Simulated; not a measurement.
# MgCl8: from a guess to a relaxed structure, part 3 of 3

Aim: relax a trial structure of MgCl8 and see where it ends.

DFT PBE, scalar-relativistic, plane waves, PAW. The steps go on from the part before.

### Step 4. Final relaxation

The end of the coarse run is made exact in the group found at a tolerance of 0.06 Å and reduced to its primitive cell.

Contents of input.yaml:

```yaml
crystal:
  lattice:
    - [8.8578553102, 0.0, 0.0]
    - [-4.4289276551, 7.6711277217, 0.0]
    - [0.0, 0.0, 3.5038863259]
  atoms:
    - { symbol: Mg, position: [0.0, 0.0, 0.0] }
    - { symbol: Cl, position: [0.8315915279, 0.1684084721, 0.5] }
    - { symbol: Cl, position: [0.8315915279, 0.6631830559, 0.5] }
    - { symbol: Cl, position: [0.3368169441, 0.1684084721, 0.5] }
    - { symbol: Cl, position: [0.1684084721, 0.8315915279, 0.5] }
    - { symbol: Cl, position: [0.1684084721, 0.3368169441, 0.5] }
    - { symbol: Cl, position: [0.6631830559, 0.8315915279, 0.5] }
    - { symbol: Cl, position: [0.3333333333, 0.6666666667, 0.0] }
    - { symbol: Cl, position: [0.6666666667, 0.3333333333, 0.0] }
basis:
  ecutwfc: 420
kpoints:
  mp_grid: { grid: [6, 6, 10] }
hamiltonian:
  xc: pbe
scf:
  occupations: { method: gaussian, width: 0.1 }
output:
  forces: true
  stress: true
  eigenvalues: true
relax:
  adjacent_minimum: "off"
  f_tol: 0.01
  max_steps: 80
  cell: { stress_tol: 0.05 }
```

Command:

```
$ dft run input.yaml --threads 1 --pin off --max-ram 2560MiB --backend cpu --events-out ev --progress --plain --runs-dir out
```

Output:

```text
Warning: RAYON_NUM_THREADS=1 ignored (pool sized by the plan → 1); use --threads N
Engine: dft, x86_64-unknown-linux-gnu
Pseudopotentials: kind: paw
Pseudopotential: Mg, paw, valence charge 10, recommended cutoff 420 eV (normal), Mg.paw
Pseudopotential: Cl, paw, valence charge 7, recommended cutoff 420 eV (normal), Cl.paw
Functional definition: PBE
  parameter kappa = 0.804
  parameter beta = 0.06672455060314922
  exchange = pbe_x(kappa = kappa, mu = beta*pi^2/3)
  correlation = pbe_c(beta = beta)
Crystal: 9 atoms, lattice volume = 238.088 Å³
Basis set: ecut = 420 eV, 4625 PW (Γ), exchange–correlation on 120×120×48 points (8 copies of the dense FFT grid, shifted against one another)
Bands: 42, of which v1, the nominal top of the filled ones, is band 33 counted from 1 (32 counted from 0)
Symmetry: 24 space group operations
Space group: P6/mmm (ITA 191), of the structure as read, at distance tolerance 6.2e-5 Å
k-points: 42 of 360
Non-local potential: Mg, projectors of the file, l = 0: 3, l = 1: 2, l = 2: 1
Non-local potential: Cl, projectors of the file, l = 0: 2, l = 1: 2, l = 2: 2
PAW form: soft (Blöchl's): semilocal exchange-correlation on the pseudo side does not see the compensation charge
PAW one-centre angular grid: Mg, 110 points (default); XC on 64 Gauss nodes
PAW one-centre angular grid: Cl, 110 points (default); XC on 64 Gauss nodes
Initial density: superposition of atomic densities (neutral atoms: chi_scale 0, normalization atom), corrected by the library's trained network
Initial wavefunctions: pseudopotential atomic-orbital guess
Functional: x = pbe(κ = 0.804, μ = 0.2195149727645171), c = pbe(β = 0.06672455060314922)
SCF iter   1: F=—  HF=-10557.531222 eV  |F-HF|=—  |Δ(HF+E_count)|=         —  Δρ=1.38e-2  dr2=4.81e-1  ethr=1.77e-3  ⟨swp⟩=9.3  Hψ=8139  notcnv=0  defer=15
preconditioner: auto → LDOS  [metal: Δε(μ)=0.001 eV  Ē_g=9.706 eV  σ=0.100 eV  W_gap=0.01  n_scr=44 (ndim 8)  ℏωp=18.3 eV  f_vac=0.107  D(μ)=12.33/eV (n_scr^D=128)  β→1.0]
SCF iter   2: F=—  HF=-10557.446065 eV  |F-HF|=—  |Δ(HF+E_count)|=   8.52e-2  Δρ=1.03e-2  dr2=2.24e-1  ethr=7.29e-4  ⟨swp⟩=3.0  Hψ=3718  notcnv=0  defer=88
SCF iter   3: F=—  HF=-10557.407548 eV  |F-HF|=—  |Δ(HF+E_count)|=   3.85e-2  Δρ=1.95e-3  dr2=1.89e-2  ethr=3.39e-4  ⟨swp⟩=2.0  Hψ=2821  notcnv=0  defer=88
SCF iter   4: F=—  HF=-10557.405893 eV  |F-HF|=—  |Δ(HF+E_count)|=   1.66e-3  Δρ=9.27e-4  dr2=5.63e-3  ethr=2.86e-5  ⟨swp⟩=1.0  Hψ=1676  notcnv=0  defer=88
SCF iter   5: F=—  HF=-10557.405542 eV  |F-HF|=—  |Δ(HF+E_count)|=   3.50e-4  Δρ=2.59e-4  dr2=1.10e-4  ethr=8.53e-6  ⟨swp⟩=1.0  Hψ=1676  notcnv=0  defer=88
SCF iter   6: F=—  HF=-10557.405513 eV  |F-HF|=—  |Δ(HF+E_count)|=   2.92e-5  Δρ=1.37e-4  dr2=8.76e-5  ethr=1.66e-7  ⟨swp⟩=2.0  Hψ=3082  notcnv=0  defer=88
SCF iter   7: F=—  HF=-10557.405646 eV  |F-HF|=—  |Δ(HF+E_count)|=   1.33e-4  Δρ=5.54e-5  dr2=1.49e-5  ethr=1.33e-7  ⟨swp⟩=1.0  Hψ=1756  notcnv=0  defer=88
SCF iter   8: F=—  HF=-10557.405645 eV  |F-HF|=—  |Δ(HF+E_count)|=   4.10e-7  Δρ=2.25e-5  dr2=2.48e-6  ethr=2.26e-8  ⟨swp⟩=1.0  Hψ=1676  notcnv=0  defer=88
SCF iter   9: F=-10557.405645 eV  HF=-10557.405645 eV  |F-HF|=6.40e-8  |Δ(HF+E_count)|=   1.31e-7  Δρ=4.32e-6  dr2=7.97e-8  ethr=1.52e-10  ⟨swp⟩=10.0  Hψ=7880  notcnv=0
SCF 1 converged in 9 iterations: F = -10557.405645 eV  dr2 = 7.97e-8
relax step   1: F+E_penalty+E_count = -10557.40564527 eV  Δ(F+E_penalty+E_count) = +0.000e0 eV  max|allowed force component| = 3.049e-2 eV/Å  Δτ_max = 0.0000 Å  P = -0.167 GPa  Ω = 238.088 Å³  (9 SCF iters, dr2 threshold 1.00e-7 eV, accepted)
Crystal: 9 atoms, lattice volume = 237.156 Å³
Basis set: ecut = 420 eV, 4613 PW (Γ), exchange–correlation on 120×120×48 points (8 copies of the dense FFT grid, shifted against one another)
Initial density: handed on by an earlier stage of this run
Initial wavefunctions: those handed on with the density
iter 1 solved again at ethr=2.15e-6 eV; its pass at ethr=3.10e-3 eV (dr2=1.42e-3 eV) is discarded
SCF iter   1: F=—  HF=-10557.406716 eV  |F-HF|=—  |Δ(HF+E_count)|=         —  Δρ=5.29e-4  dr2=1.49e-3  ethr=2.15e-6  ⟨swp⟩=2.3  Hψ=7677  notcnv=0
preconditioner: auto → LDOS  [metal: Δε(μ)=0.023 eV  Ē_g=9.706 eV  σ=0.100 eV  W_gap=0.13  n_scr=44 (ndim 8)  ℏωp=18.4 eV  f_vac=0.104  D(μ)=16.67/eV (n_scr^D=170)  β→1.0]
SCF iter   2: F=—  HF=-10557.406551 eV  |F-HF|=—  |Δ(HF+E_count)|=   1.66e-4  Δρ=2.79e-4  dr2=4.68e-4  ethr=2.15e-6  ⟨swp⟩=2.7  Hψ=3063  notcnv=0
SCF iter   3: F=—  HF=-10557.406508 eV  |F-HF|=—  |Δ(HF+E_count)|=   4.30e-5  Δρ=1.54e-4  dr2=1.40e-4  ethr=7.09e-7  ⟨swp⟩=2.0  Hψ=2719  notcnv=0
SCF iter   4: F=—  HF=-10557.406494 eV  |F-HF|=—  |Δ(HF+E_count)|=   1.34e-5  Δρ=8.33e-5  dr2=4.82e-5  ethr=2.12e-7  ⟨swp⟩=1.7  Hψ=2490  notcnv=0
SCF iter   5: F=—  HF=-10557.406627 eV  |F-HF|=—  |Δ(HF+E_count)|=   1.32e-4  Δρ=1.97e-5  dr2=2.80e-6  ethr=7.30e-8  ⟨swp⟩=1.0  Hψ=1764  notcnv=0
SCF iter   6: F=-10557.406626 eV  HF=-10557.406626 eV  |F-HF|=2.57e-8  |Δ(HF+E_count)|=   1.29e-7  Δρ=4.59e-6  dr2=8.19e-8  ethr=1.34e-10  ⟨swp⟩=3.0  Hψ=6344  notcnv=0
SCF 2 converged in 6 iterations: F = -10557.406626 eV  dr2 = 8.19e-8
relax step   2: F+E_penalty+E_count = -10557.40662640 eV  Δ(F+E_penalty+E_count) = -9.811e-4 eV  max|allowed force component| = 7.084e-3 eV/Å  Δτ_max = 0.0039 Å  P = -0.028 GPa  Ω = 237.156 Å³  energy of the carried Pulay correction = +7.534e-6 eV  (6 SCF iters, dr2 threshold 8.87e-8 eV, accepted)
Initial wavefunctions: pseudopotential atomic-orbital guess (no wavefunctions were taken with the density)
iter 1 solved again at ethr=3.50e-7 eV; its pass at ethr=3.10e-3 eV (dr2=2.31e-4 eV) is discarded
SCF iter   1: F=—  HF=-10557.406490 eV  |F-HF|=—  |Δ(HF+E_count)|=         —  Δρ=4.83e-6  dr2=9.06e-8  ethr=3.50e-7  ⟨swp⟩=3.0  Hψ=13076  notcnv=0
eigensolver tolerance schedule: the retry pair's looser diagonalisation over-reported the residual by 2547.66 of it (diagonalisation noise at 0.40 of the residual, at the tolerance the schedule requests for it); recorded, not acted on — ethr = c·dr2/N_el stays at c = 1.0e-1
preconditioner: auto → LDOS  [metal: Δε(μ)=0.024 eV  Ē_g=9.711 eV  σ=0.100 eV  W_gap=0.14  n_scr=44 (ndim 8)  ℏωp=18.4 eV  f_vac=0.104  D(μ)=16.46/eV (n_scr^D=170)  β→1.0]
SCF iter   2: F=—  HF=-10557.406619 eV  |F-HF|=—  |Δ(HF+E_count)|=   1.29e-4  Δρ=2.67e-6  dr2=2.65e-8  ethr=1.37e-10  ⟨swp⟩=2.4  Hψ=3231  notcnv=0
SCF iter   3: F=—  HF=-10557.406619 eV  |F-HF|=—  |Δ(HF+E_count)|=   1.71e-8  Δρ=1.69e-6  dr2=1.05e-8  ethr=4.02e-11  ⟨swp⟩=2.2  Hψ=2642  notcnv=0
SCF iter   4: F=—  HF=-10557.406619 eV  |F-HF|=—  |Δ(HF+E_count)|=   2.04e-9  Δρ=5.07e-7  dr2=8.72e-10  ethr=1.58e-11  ⟨swp⟩=2.2  Hψ=2592  notcnv=0
SCF iter   5: F=—  HF=-10557.406619 eV  |F-HF|=—  |Δ(HF+E_count)|=  7.93e-10  Δρ=2.11e-7  dr2=2.47e-10  ethr=1.32e-12  ⟨swp⟩=2.5  Hψ=2994  notcnv=0
SCF iter   6: F=-10557.406619 eV  HF=-10557.406619 eV  |F-HF|=2.18e-11  |Δ(HF+E_count)|=  8.73e-11  Δρ=9.30e-8  dr2=2.59e-11  ethr=1.00e-12  ⟨swp⟩=6.3  Hψ=6807  notcnv=0
SCF 3 converged in 6 iterations: F = -10557.406619 eV  dr2 = 2.59e-11
relax step   3: F+E_penalty+E_count = -10557.40661908 eV  Δ(F+E_penalty+E_count) = +7.318e-6 eV  max|allowed force component| = 6.988e-3 eV/Å  Δτ_max = 0.0000 Å  P = -0.028 GPa  Ω = 237.156 Å³  stress off target by 3.90e-2 GPa  SCF on the basis re-selected at this cell (its energy is not comparable with the rows above)  (6 SCF iters)
basis re-selected at this cell: Δ(F+E_penalty+E_count) = +7.318e-6 eV, ΔP = -0.000 GPa vs the last step (what re-selecting the basis moved, of the pressure what is left beyond the Pulay correction that the steps carried, after the strain that the cell walked since its last selection, with what the two solves' SCF thresholds leave and, on support functions, any second-order correction that the steps lacked; it is no measure of the basis error at this ecutwfc). This SCF's stress stands 3.90e-2 GPa from its target on what of the cell is left free (relax.cell.stress_tol is 5.00e-2 GPa) and its largest allowed force component is 6.99e-3 eV/Å (relax.f_tol is 1.00e-2 eV/Å): within both
SCF converged after 6 iterations
Free energy (F): -10557.406619 eV
Harris-Foulkes:  -10557.406619 eV  (|F-HF|=2.18e-11)
Internal energy: -10557.324319 eV  (E = F + TS)
E sigma→0 (E₀):  -10557.365469 eV
Entropy (-TS):   -0.082300 eV (-9.144 meV/atom)
Fermi energy:    1.703914 eV
--- Per-component energies (eV) ---
  E_band       = -622.000117
  E_kinetic    = 1347.168491
  E_local      = -4055.876124  (includes V_loc(G=0)·N_el)
  E_nonlocal   = 324.470856
  E_hartree    = 1381.444967
  E_xc         = -875.115675
  E_vxc        = -998.903857  (∫ρ·V_xc dr)
  E_paw        = -5564.021943  (= ΣΔE_a)
  E_vpaw       = -1.750045  (= ΣTr[D̂ρ^β])
  E_aug_tail   = 0.000745  (compensation charges beyond the density's cutoff)
  E_ewald      = -3115.395637
  E_smearing   = -0.082300  (= −TS)
  E_closure    = -0.000000  (closes the sum)
  Σ components = -10557.406619   (vs F -10557.406619, Δ=0.00e0)
--- Forces (eV/Å), atoms counted from 1 ---
  atom   1  Mg    -0.00000000     0.00000000     0.00000000
  atom   2  Cl     0.00605194    -0.00349409     0.00000000
  atom   3  Cl    -0.00000000     0.00698817     0.00000000
  atom   4  Cl    -0.00605194    -0.00349409     0.00000000
  atom   5  Cl    -0.00605194     0.00349409     0.00000000
  atom   6  Cl     0.00000000    -0.00698817     0.00000000
  atom   7  Cl     0.00605194     0.00349409     0.00000000
  atom   8  Cl     0.00000000     0.00000000     0.00000000
  atom   9  Cl    -0.00000000    -0.00000000     0.00000000
  max |Σ_I F_I| component: 2.73e-17 eV/Å
--- Stress (GPa, compression-positive) ---
       -0.022421       0.000000       0.000000
        0.000000      -0.022421       0.000000
        0.000000       0.000000      -0.039026
  P = ⅓ Tr σ = -0.0280 GPa (-0.280 kbar)
--- Band table (eV; the first three rows and the last of 42) ---
  k-point 0: bands = ["-75.7029", "-42.4783", "-42.4414", "-42.4414", "-13.8244", "-13.2452", "-13.2452", "-12.1805", "-12.1805", "-12.1160", "-11.5283", "-10.9732", "-2.9434", "-2.9376", "-2.2228", "-2.2228", "-2.1035", "-2.1035", "-0.6343", "-0.6343", "-0.4102", "0.1151", "0.1151", "0.7311", "0.8746", "0.8746", "0.9883", "0.9883", "1.0534", "1.4420", "1.4420", "1.5174", "1.8553", "1.8553", "1.9713", "2.7522", "3.2566", "7.8490", "7.8490", "8.2648", "9.7978", "10.0615"]
  k-point 1: bands = ["-75.7029", "-42.4787", "-42.4413", "-42.4413", "-13.7937", "-13.2215", "-13.2215", "-12.1586", "-12.1586", "-12.0731", "-11.5122", "-10.9792", "-2.9269", "-2.9191", "-2.1712", "-2.1712", "-2.0770", "-2.0770", "-0.6241", "-0.6075", "-0.6075", "-0.1956", "-0.1956", "0.4158", "0.6813", "0.6813", "1.0718", "1.0718", "1.1216", "1.2592", "1.4610", "1.4610", "1.8733", "1.8733", "1.9396", "2.7643", "3.4646", "7.9651", "7.9651", "8.3608", "9.3668", "10.0933"]
  k-point 2: bands = ["-75.7028", "-42.4799", "-42.4412", "-42.4412", "-13.7111", "-13.1583", "-13.1583", "-12.1003", "-12.1003", "-11.9507", "-11.4707", "-11.0042", "-2.9090", "-2.8543", "-2.0275", "-2.0275", "-2.0065", "-2.0065", "-1.1416", "-0.8152", "-0.8152", "-0.5957", "-0.5957", "-0.0891", "0.3454", "0.3454", "0.8052", "0.9015", "1.1353", "1.1353", "1.5025", "1.5025", "1.8309", "1.8309", "1.9809", "2.7961", "3.8264", "7.6688", "8.1296", "8.1296", "9.6209", "10.1313"]
  k-point 41: bands = ["-75.7027", "-42.4830", "-42.4410", "-42.4410", "-13.4553", "-12.9980", "-12.9980", "-11.9494", "-11.9494", "-11.3644", "-11.3644", "-11.3010", "-2.7470", "-2.6620", "-2.2844", "-2.1502", "-2.1502", "-1.9441", "-1.9441", "-1.7643", "-1.7643", "-0.8449", "-0.8449", "-0.7084", "-0.1481", "-0.1481", "0.7200", "1.0558", "1.0558", "1.1851", "1.4006", "1.4006", "1.4521", "1.6598", "1.6598", "2.7945", "4.4686", "5.6053", "8.0444", "8.0444", "9.2180", "10.4586"]
--- Relaxed structure (2 steps of the walk, 2 accepted, 1 SCFs on fresh bases) ---
  F+E_penalty+E_count = -10557.40661908 eV   max|allowed force component| = 6.988e-3 eV/Å   (the final SCF, on the basis selected at the relaxed cell)
  cell:  # Å, volume = 237.1558 Å³
    - [8.850325235029784, 0.0, 0.0]
    - [-4.425162617514892, 7.664606485290276, 0.0]
    - [0.0, 0.0, 3.4961066200300235]
  atoms:
    - { symbol: Mg, position: [-1.2450400569841737e-20, -3.1407874415472197e-21, 0.0] }
    - { symbol: Cl, position: [0.83184420896062, 0.1681557910393802, 0.5] }
    - { symbol: Cl, position: [0.8318442089606198, 0.6636884179212397, 0.5] }
    - { symbol: Cl, position: [0.33631158207876033, 0.1681557910393802, 0.5] }
    - { symbol: Cl, position: [0.1681557910393801, 0.8318442089606197, 0.5] }
    - { symbol: Cl, position: [0.1681557910393802, 0.3363115820787604, 0.5] }
    - { symbol: Cl, position: [0.6636884179212397, 0.8318442089606197, 0.5] }
    - { symbol: Cl, position: [0.3333333333333333, 0.6666666666666667, 0.0] }
    - { symbol: Cl, position: [0.6666666666666667, 0.3333333333333333, 0.0] }
```

It took 4.6 min on 1 thread of Intel Xeon at 2.50GHz (Skylake/Cascade Lake), shared host; peak memory 0.64 GiB.

Relaxation path:

```
step  energy from step 1 (eV/cell)  largest force component (eV/Å)  pressure (GPa)  volume (Å³)
   1                        0.0000                          0.0305           -0.17       238.09
   2                       -0.0010                          0.0071           -0.03       237.16
   3                       -0.0010                          0.0070           -0.03       237.16
```

Step 1 is the start. Step 3 repeats the geometry before it on a plane-wave basis chosen anew for that cell, so its energy need not be comparable with the rows above.

|  | before | after | change |
| --- | --- | --- | --- |
| a (Å) | 8.858 | 8.850 | -0.1 % |
| b (Å) | 8.858 | 8.850 | -0.1 % |
| c (Å) | 3.504 | 3.496 | -0.2 % |
| volume (Å³/atom) | 26.45 | 26.35 | -0.4 % |
| shortest distance (Å) | 2.584 | 2.578 | -0.2 % |
| space group (0.01 Å) | P6/mmm | P6/mmm | same |

The run keeps the 24 symmetry operations of the start, so it could not have lowered the symmetry.

### Step 5. The same system, input altered

Contents of input.yaml:

```yaml
crystal:
  lattice:
    - [8.850325235, 0.0, 0.0]
    - [-4.4251626175, 7.6646064853, 0.0]
    - [0.0, 0.0, 3.49610662]
  atoms:
    - { symbol: Mg, position: [0.0, 0.0, 0.0] }
    - { symbol: Cl, position: [0.831844209, 0.168155791, 0.5] }
    - { symbol: Cl, position: [0.831844209, 0.6636884179, 0.5] }
    - { symbol: Cl, position: [0.3363115821, 0.168155791, 0.5] }
    - { symbol: Cl, position: [0.168155791, 0.831844209, 0.5] }
    - { symbol: Cl, position: [0.168155791, 0.3363115821, 0.5] }
    - { symbol: Cl, position: [0.6636884179, 0.831844209, 0.5] }
    - { symbol: Cl, position: [0.3333333333, 0.6666666667, 0.0] }
    - { symbol: Cl, position: [0.6666666667, 0.3333333333, 0.0] }
basis:
  ecutwfc: 420
kpoints:
  mp_grid: { grid: [6, 6, 10] }
hamiltonian:
  xc: pbe
scf:
  occupations: { method: gaussian, width: 0.1 }
  lower_state_search: light
  algorithm: direct_min
output:
  forces: true
  eigenvalues: true
  stress: true
total_charge: -1
```

Command:

```
$ dft run input.yaml --threads 1 --pin off --max-ram 2560MiB --backend cpu --events-out ev --progress --plain --runs-dir out
```

Output, cut to the lines that bear on the results:

```text
Warning: RAYON_NUM_THREADS=1 ignored (pool sized by the plan → 1); use --threads N
[...]
Pseudopotentials: kind: paw
Pseudopotential: Mg, paw, valence charge 10, recommended cutoff 420 eV (normal), Mg.paw
Pseudopotential: Cl, paw, valence charge 7, recommended cutoff 420 eV (normal), Cl.paw
Functional definition: PBE
[...]
Crystal: 9 atoms, lattice volume = 237.156 Å³
[...]
  atom   5  Cl    -0.00337124     0.00194639    -0.00000000
  atom   6  Cl    -0.00000000    -0.00389277    -0.00000000
  atom   7  Cl     0.00337124     0.00194639    -0.00000000
  atom   8  Cl    -0.00000000     0.00000000     0.00000000
[...]
--- Stress (GPa, compression-positive) ---
        1.782065      -0.000000       0.000000
       -0.000000       1.782065       0.000000
        0.000000       0.000000       0.313289
  P = ⅓ Tr σ = 1.2925 GPa (12.925 kbar)
--- Band table (eV; the first three rows and the last of 42) ---
[...]
```

Wall time 5.5 min (1 thread of Intel Xeon at 2.50GHz (Skylake/Cascade Lake), shared host); peak memory 1.1 GiB.

### Step 6. Can this result be trusted?

The run converged and reported no error. That alone doesn't make the input a sound one.

The suspect setting: total_charge is -1. With this charge the calculation describes a differently charged system.

To undo it: delete total_charge (the default then holds).

| run | ending | energy change | pressure (GPa) | gap (eV) | force (eV/Å) | cycles | time |
| --- | --- | --- | --- | --- | --- | --- | --- |
| step 4 | converged | - | 0.0 | 0.00 | 0.01 | - | 4.6 min |
| altered | converged | not comparable | 1.3 | 0.00 | 0.00 | 6 | 5.5 min |

Total energies don't compare across a change of charge; the pressure goes from 0.0 to 1.3 GPa. 

### Step 7. What came out

What follows sums up all 3 parts. Changes of volume or cell count from the first structure of part 1.

```
                                                              quantity                                                                       value
                                symmetry at the end (tolerance 0.05 Å)                                                space group P6/mmm (No. 191)
                                                     conventional cell  a = 8.850 Å, b = 8.850 Å, c = 3.496 Å, α = 90.00°, β = 90.00°, γ = 120.00°
                                                                volume                                                               26.35 Å³/atom
energy over the elements (uncorrected; H, N, O, F and Cl as molecules)                                                               +0.22 eV/atom
                                                       gap on the mesh                                                                none (metal)
```

**Reading.** The space group P6/mmm (No. 191) is kept, and the volume per atom grows by 164.6 % from the first guess. The formation energy is positive, so the separate elements lie lower. No finished test with a distortion of lower symmetry is shown, so the end may be a saddle point. Spin polarisation is off in the runs that give these values; a magnetic solution could lie lower.
